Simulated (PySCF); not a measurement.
# VCl₃: ligand-field states

Aim: compute the ligand-field states of VCl₃.

Programs: PySCF 2.14.0, with routines of our own; each step states its level. All values are computed. Atoms count from 0.

## Step 1: The starting structure

4 atoms, charge 0, states of the metal's open shell are computed; geometry from: model geometry, bond lengths from ionic radii.

## Step 2: Ligand-field states: state-averaged CASSCF

What the job is given:

```
{"job": {"kind": "lf", "basis": {"metal": "x2c-TZVPall", "ligand": "x2c-SVPall"}, "nevpt": true}, "charge": 0, "metal": "V", "open_shell": "d2"}
V      0.000000     0.000000     0.000000
Cl     2.170000     0.000000     0.000000
Cl    -1.085000     1.879275     0.000000
Cl    -1.085000    -1.879275     0.000000
```

Level: state-averaged CASSCF of the metal d shell, SC-NEVPT2 on the averaged canonical orbitals, state-interaction spin-orbit coupling.

The run is started by

```console
OMP_NUM_THREADS=1 python lf_run.py task.json out
```

One launch serves the whole session: the jobs run in the order shown.

Standard output:

```text
basis functions 102, electrons 74, active (2e, 5o)
stage 1: DIIS on the effective Fock matrix, level shift 0.30
cycle   1  E = -2330.2989326711  dE = -2.330e+03  max|g| = 3.474e-01
cycle   2  E = -2327.7764592528  dE =  2.522e+00  max|g| = 1.981e+00
cycle   3  E = -2328.7340635812  dE = -9.576e-01  max|g| = 1.911e+00
cycle   4  E = -2330.1832881465  dE = -1.449e+00  max|g| = 3.092e-01
cycle   5  E = -2328.6244177712  dE =  1.559e+00  max|g| = 1.910e+00
cycle   6  E = -2324.6573556113  dE =  3.967e+00  max|g| = 3.501e+00
cycle   7  E = -2322.5833967749  dE =  2.074e+00  max|g| = 3.640e+00
cycle   8  E = -2323.3921268353  dE = -8.087e-01  max|g| = 3.328e+00
cycle   9  E = -2327.1994708422  dE = -3.807e+00  max|g| = 2.228e+00
cycle  10  E = -2328.9137793840  dE = -1.714e+00  max|g| = 1.804e+00
cycle  11  E = -2330.0014465629  dE = -1.088e+00  max|g| = 1.025e+00
cycle  12  E = -2330.4222394334  dE = -4.208e-01  max|g| = 3.791e-01
cycle  13  E = -2330.5091640921  dE = -8.692e-02  max|g| = 8.554e-02
cycle  14  E = -2330.4896606232  dE =  1.950e-02  max|g| = 1.529e-01
cycle  15  E = -2330.4934740855  dE = -3.813e-03  max|g| = 1.408e-01
stage 2: quasi-Newton rotations from the point of smallest gradient
cycle  17  E = -2330.5119305546  dE = -2.766e-03  max|g| = 1.133e-01
cycle  18  E = -2330.5208584553  dE = -8.928e-03  max|g| = 9.286e-03
cycle  19  E = -2330.5209605780  dE = -1.021e-04  max|g| = 2.035e-03
cycle  20  E = -2330.5209691123  dE = -8.534e-06  max|g| = 3.509e-04
cycle  21  E = -2330.5209697334  dE = -6.211e-07  max|g| = 2.494e-04
cycle  22  E = -2330.5209698424  dE = -1.090e-07  max|g| = 3.028e-05
cycle  23  E = -2330.5209698440  dE = -1.569e-09  max|g| = 7.791e-06
converged average energy = -2330.5209698440

 mult deg   label        CASSCF/cm-1   NEVPT2/cm-1
   3   2   3E''                0.0           0.0
   3   1   3A2'             -840.9         273.0
   3   2   3E'              5884.9        6798.7
   1   1   1A1'            10506.5        7383.8
   1   4   1D              11416.3       10078.2
   3   1   3A1''            8243.9       10511.1
   3   1   3A2''            8416.8       10576.1
   3   2   3E''            16679.2       15875.7
   1   1   1A1'            19357.3       18377.7
   1   2   1E'             20449.1       19239.2
   1   2   1E''            20694.5       20732.6
   1   1   1A1''           25047.9       24882.5
   1   1   1A2''           25561.7       25310.4
   3   1   3A2'            30152.6       30133.0
   1   2   1E'             35828.0       36327.7
   1   1   1A1'            51745.9       46159.9

spin-orbit levels / cm-1
      0.00  x1  3E'' 0.77 3A2' 0.23
    133.95  x2  3E'' 0.79 3A2' 0.21
    159.26  x1  3E'' 1.00
    313.47  x2  3E'' 1.00
    611.34  x2  3A2' 0.79 3E'' 0.21
    661.00  x1  3A2' 0.77 3E'' 0.23
   6903.32  x2  3E' 1.00
   7035.10  x2  3E' 1.00
   7163.65  x1  3E' 1.00
   7163.73  x1  3E' 1.00
   7632.33  x1  1A1' 1.00
  10190.20  x2  1D 0.75 3A1'' 0.14 3A2'' 0.12
  10330.21  x2  1D 1.00
  10691.84  x2  3A1'' 0.45 3A2'' 0.30 1D 0.25
  10757.75  x1  3A1'' 1.00
  10822.71  x1  3A2'' 1.00
  11008.45  x2  3A2'' 0.59 3A1'' 0.41
  16053.28  x1  3E'' 1.00
  16066.12  x1  3E'' 1.00
  16110.98  x2  3E'' 1.00
  16165.26  x2  3E'' 1.00
  18629.97  x1  1A1' 1.00
  19487.86  x2  1E' 1.00
  20979.91  x2  1E'' 1.00
  25124.54  x1  1A1'' 1.00
  25552.44  x1  1A2'' 1.00
  30372.89  x1  3A2' 1.00
  30376.58  x2  3A2' 1.00
  36569.65  x2  1E' 1.00
  46406.79  x1  1A1' 1.00
```

It took 4.6 s on 1 thread of Arm Neoverse V1, shared host; peak memory 0.28 GiB.

From this job:

| quantity | value |
| --- | --- |
| spin-orbit constant ζ | 164 cm⁻¹ |

Powder susceptibility:

| T (K) | χT (cm³ K/mol) | μ(eff) |
| --- | --- | --- |
| 2 | 0.003 | 0.14 |
| 5 | 0.006 | 0.23 |
| 10 | 0.013 | 0.32 |
| 20 | 0.026 | 0.46 |
| 30 | 0.041 | 0.57 |
| 50 | 0.096 | 0.87 |
| 75 | 0.203 | 1.27 |
| 100 | 0.315 | 1.59 |
| 150 | 0.504 | 2.01 |
| 200 | 0.656 | 2.29 |
| 250 | 0.781 | 2.50 |
| 300 | 0.887 | 2.66 |

Orbitals, density, ELF and potential are computed afterwards from the orbital file.

The spin density lies nearest to V0 94 %.

## Step 3: Ligand-field states: state-averaged CASSCF (pyramidal angle at 95°)

What the job is given:

```
{"job": {"kind": "lf", "basis": {"metal": "x2c-TZVPall", "ligand": "x2c-SVPall"}, "nevpt": true, "reuse": true}, "charge": 0, "metal": "V", "open_shell": "d2"}
V      0.000000     0.000000     0.000000
Cl     2.161742     0.000000    -0.189128
Cl    -1.080871     1.872124    -0.189128
Cl    -1.080871    -1.872124    -0.189128
```

Level: state-averaged CASSCF of the metal d shell, SC-NEVPT2 on the averaged canonical orbitals, state-interaction spin-orbit coupling.

Standard output:

```text
basis functions 102, electrons 74, active (2e, 5o)
start from the orbitals of the previous structure
stage 1: DIIS on the effective Fock matrix, level shift 0.30
cycle   1  E = -2330.0393162545  dE = -2.330e+03  max|g| = 8.575e-01
cycle   2  E = -2330.4624983210  dE = -4.232e-01  max|g| = 2.696e-01
cycle   3  E = -2330.5086391845  dE = -4.614e-02  max|g| = 9.505e-02
cycle   4  E = -2330.5085861460  dE =  5.304e-05  max|g| = 7.489e-02
cycle   5  E = -2330.5034467286  dE =  5.139e-03  max|g| = 1.023e-01
cycle   6  E = -2330.5010257917  dE =  2.421e-03  max|g| = 1.215e-01
cycle   7  E = -2330.4992877223  dE =  1.738e-03  max|g| = 1.168e-01
cycle   8  E = -2330.5018685071  dE = -2.581e-03  max|g| = 1.223e-01
cycle   9  E = -2330.5042176808  dE = -2.349e-03  max|g| = 1.176e-01
cycle  10  E = -2330.4962067444  dE =  8.011e-03  max|g| = 1.422e-01
cycle  11  E = -2330.4789868150  dE =  1.722e-02  max|g| = 1.822e-01
cycle  12  E = -2330.4247608337  dE =  5.423e-02  max|g| = 2.921e-01
cycle  13  E = -2330.2229116041  dE =  2.018e-01  max|g| = 6.036e-01
cycle  14  E = -2329.6536684481  dE =  5.692e-01  max|g| = 1.127e+00
cycle  15  E = -2328.6922032863  dE =  9.615e-01  max|g| = 1.751e+00
stage 2: quasi-Newton rotations from the point of smallest gradient
cycle  17  E = -2330.5151763971  dE = -6.590e-03  max|g| = 7.701e-02
cycle  18  E = -2330.5197651826  dE = -4.589e-03  max|g| = 1.156e-02
cycle  19  E = -2330.5199197109  dE = -1.545e-04  max|g| = 3.387e-03
cycle  20  E = -2330.5199443061  dE = -2.460e-05  max|g| = 6.384e-04
cycle  21  E = -2330.5199450925  dE = -7.864e-07  max|g| = 2.140e-04
cycle  22  E = -2330.5199452094  dE = -1.169e-07  max|g| = 5.185e-05
cycle  23  E = -2330.5199452178  dE = -8.402e-09  max|g| = 1.440e-05
cycle  24  E = -2330.5199452185  dE = -7.353e-10  max|g| = 4.506e-06
converged average energy = -2330.5199452185

 mult deg   label        CASSCF/cm-1   NEVPT2/cm-1
   3   2   3E                  0.0           0.0
   3   1   3A2              -847.4         259.8
   3   2   3E               5825.8        6757.1
   1   1   1A1             10524.0        7421.2
   1   2   1E              11462.5        9780.9
   1   2   1E              11427.0       10413.4
   3   1   3A1              8364.4       10507.4
   3   1   3A2              8360.7       10592.0
   3   2   3E              16666.8       15832.9
   1   1   1A1             19373.8       18410.4
   1   2   1E              20318.1       19306.4
   1   2   1E              20784.8       20607.2
   1   1   1A2             24993.3       24807.7
   1   1   1A1             25480.2       25183.2
   3   1   3A2             29894.8       29858.2
   1   2   1E              35592.4       36074.7
   1   1   1A1             51607.1       45984.5

spin-orbit levels / cm-1
      0.00  x1  3E 0.76 3A2 0.24
    130.19  x2  3E 0.78 3A2 0.22
    161.87  x1  3E 1.00
    307.11  x2  3E 1.00
    598.11  x2  3A2 0.78 3E 0.22
    648.77  x1  3A2 0.76 3E 0.23
   6864.02  x2  3E 1.00
   6991.89  x2  3E 1.00
   7115.34  x1  3E 1.00
   7116.71  x1  3E 1.00
   7669.05  x1  1A1 1.00
  10003.87  x2  1E 0.95
  10437.65  x2  1E 0.41 3A1 0.32 3A2 0.23
  10752.21  x1  3A1 1.00
  10809.96  x2  1E 0.58 3A1 0.28 3A2 0.13
  10836.94  x1  3A2 1.00
  11012.07  x2  3A2 0.62 3A1 0.38
  16008.56  x1  3E 1.00
  16021.06  x1  3E 1.00
  16066.18  x2  3E 1.00
  16122.17  x2  3E 1.00
  18660.54  x1  1A1 1.00
  19553.81  x2  1E 1.00
  20852.11  x2  1E 1.00
  25048.01  x1  1A2 1.00
  25423.43  x1  1A1 1.00
  30096.63  x1  3A2 1.00
  30100.12  x2  3A2 1.00
  36314.93  x2  1E 1.00
  46229.59  x1  1A1 1.00
```

It took 3.3 s on 1 thread of Arm Neoverse V1, shared host; peak memory 0.27 GiB.

From this job:

| quantity | value |
| --- | --- |
| spin-orbit constant ζ | 164 cm⁻¹ |

Powder susceptibility:

| T (K) | χT (cm³ K/mol) | μ(eff) |
| --- | --- | --- |
| 2 | 0.003 | 0.15 |
| 20 | 0.027 | 0.46 |
| 100 | 0.319 | 1.60 |
| 300 | 0.888 | 2.67 |

## Step 4: Ligand-field states: state-averaged CASSCF (pyramidal angle at 100°)

What the job is given:

```
{"job": {"kind": "lf", "basis": {"metal": "x2c-TZVPall", "ligand": "x2c-SVPall"}, "nevpt": true, "reuse": true}, "charge": 0, "metal": "V", "open_shell": "d2"}
V      0.000000     0.000000     0.000000
Cl     2.137033     0.000000    -0.376817
Cl    -1.068516     1.850725    -0.376817
Cl    -1.068516    -1.850725    -0.376817
```

Method: state-averaged CASSCF of the metal d shell, SC-NEVPT2 on the averaged canonical orbitals, state-interaction spin-orbit coupling.

Standard output:

```text
basis functions 102, electrons 74, active (2e, 5o)
start from the orbitals of the previous structure
stage 1: DIIS on the effective Fock matrix, level shift 0.30
cycle   1  E = -2330.0413476575  dE = -2.330e+03  max|g| = 8.633e-01
cycle   2  E = -2330.4596684412  dE = -4.183e-01  max|g| = 2.245e-01
cycle   3  E = -2330.5055846144  dE = -4.592e-02  max|g| = 7.979e-02
cycle   4  E = -2330.5062670232  dE = -6.824e-04  max|g| = 6.952e-02
cycle   5  E = -2330.5014582549  dE =  4.809e-03  max|g| = 9.040e-02
cycle   6  E = -2330.4992017663  dE =  2.256e-03  max|g| = 1.066e-01
cycle   7  E = -2330.4984964580  dE =  7.053e-04  max|g| = 9.626e-02
cycle   8  E = -2330.5015910554  dE = -3.095e-03  max|g| = 1.045e-01
cycle   9  E = -2330.5032450948  dE = -1.654e-03  max|g| = 1.018e-01
cycle  10  E = -2330.4948648900  dE =  8.380e-03  max|g| = 1.259e-01
cycle  11  E = -2330.4767156203  dE =  1.815e-02  max|g| = 1.659e-01
cycle  12  E = -2330.4293873738  dE =  4.733e-02  max|g| = 2.510e-01
cycle  13  E = -2330.2655710194  dE =  1.638e-01  max|g| = 4.987e-01
cycle  14  E = -2329.7556152338  dE =  5.100e-01  max|g| = 1.081e+00
cycle  15  E = -2328.8307039515  dE =  9.249e-01  max|g| = 1.693e+00
stage 2: quasi-Newton rotations from the point of smallest gradient
cycle  17  E = -2330.5128237689  dE = -6.557e-03  max|g| = 6.762e-02
cycle  18  E = -2330.5166023178  dE = -3.779e-03  max|g| = 1.210e-02
cycle  19  E = -2330.5167503414  dE = -1.480e-04  max|g| = 2.969e-03
cycle  20  E = -2330.5167739902  dE = -2.365e-05  max|g| = 6.880e-04
cycle  21  E = -2330.5167749177  dE = -9.274e-07  max|g| = 2.226e-04
cycle  22  E = -2330.5167750538  dE = -1.361e-07  max|g| = 4.369e-05
cycle  23  E = -2330.5167750632  dE = -9.377e-09  max|g| = 1.741e-05
cycle  24  E = -2330.5167750641  dE = -8.636e-10  max|g| = 5.082e-06
converged average energy = -2330.5167750641

 mult deg   label        CASSCF/cm-1   NEVPT2/cm-1
   3   2   3E                  0.0           0.0
   3   1   3A2              -857.0         225.1
   3   2   3E               5680.3        6659.0
   1   1   1A1             10585.4        7540.6
   1   2   1E              11584.1        9852.3
   3   1   3A1              8224.9       10319.2
   1   2   1E              11479.3       10455.2
   3   1   3A2              8720.4       10851.7
   3   2   3E              16645.7       15724.0
   1   1   1A1             19431.2       18510.8
   1   2   1E              20076.1       19101.0
   1   2   1E              20950.5       20674.4
   1   1   1A2             24845.5       24599.5
   1   1   1A1             25255.3       24818.7
   3   1   3A2             29155.4       29058.6
   1   2   1E              34922.0       35348.6
   1   1   1A1             51222.9       45492.4

spin-orbit levels / cm-1
      0.00  x1  3E 0.74 3A2 0.26
    118.77  x2  3E 0.76 3A2 0.24
    169.25  x1  3E 1.00
    286.67  x2  3E 1.00
    562.25  x2  3A2 0.76 3E 0.24
    615.97  x1  3A2 0.74 3E 0.26
   6773.35  x2  3E 1.00
   6887.50  x2  3E 1.00
   6996.77  x1  3E 0.99
   7000.73  x1  3E 1.00
   7784.49  x1  1A1 0.99
  10068.38  x2  1E 0.94 3A1 0.04
  10401.18  x2  3A1 0.60 1E 0.25 3A2 0.09
  10557.96  x1  3A1 1.00
  10779.37  x2  1E 0.71 3A1 0.29
  11090.46  x1  3A2 1.00
  11173.98  x2  3A2 0.89 3A1 0.07
  15892.86  x1  3E 1.00
  15904.47  x1  3E 1.00
  15952.32  x2  3E 1.00
  16009.53  x2  3E 1.00
  18753.82  x1  1A1 1.00
  19342.84  x2  1E 1.00
  20912.07  x2  1E 1.00
  24833.81  x1  1A2 1.00
  25052.66  x1  1A1 1.00
  29291.47  x1  3A2 1.00
  29294.55  x2  3A2 1.00
  35582.91  x2  1E 1.00
  45731.39  x1  1A1 1.00
```

It took 3.3 s on 1 thread of Arm Neoverse V1, shared host; peak memory 0.27 GiB.

From this job:

| quantity | value |
| --- | --- |
| spin-orbit constant ζ | 164 cm⁻¹ |

Powder susceptibility:

| T (K) | χT (cm³ K/mol) | μ(eff) |
| --- | --- | --- |
| 2 | 0.003 | 0.15 |
| 20 | 0.029 | 0.48 |
| 100 | 0.330 | 1.62 |
| 300 | 0.892 | 2.67 |

(Part 1 of 2 ends here.)
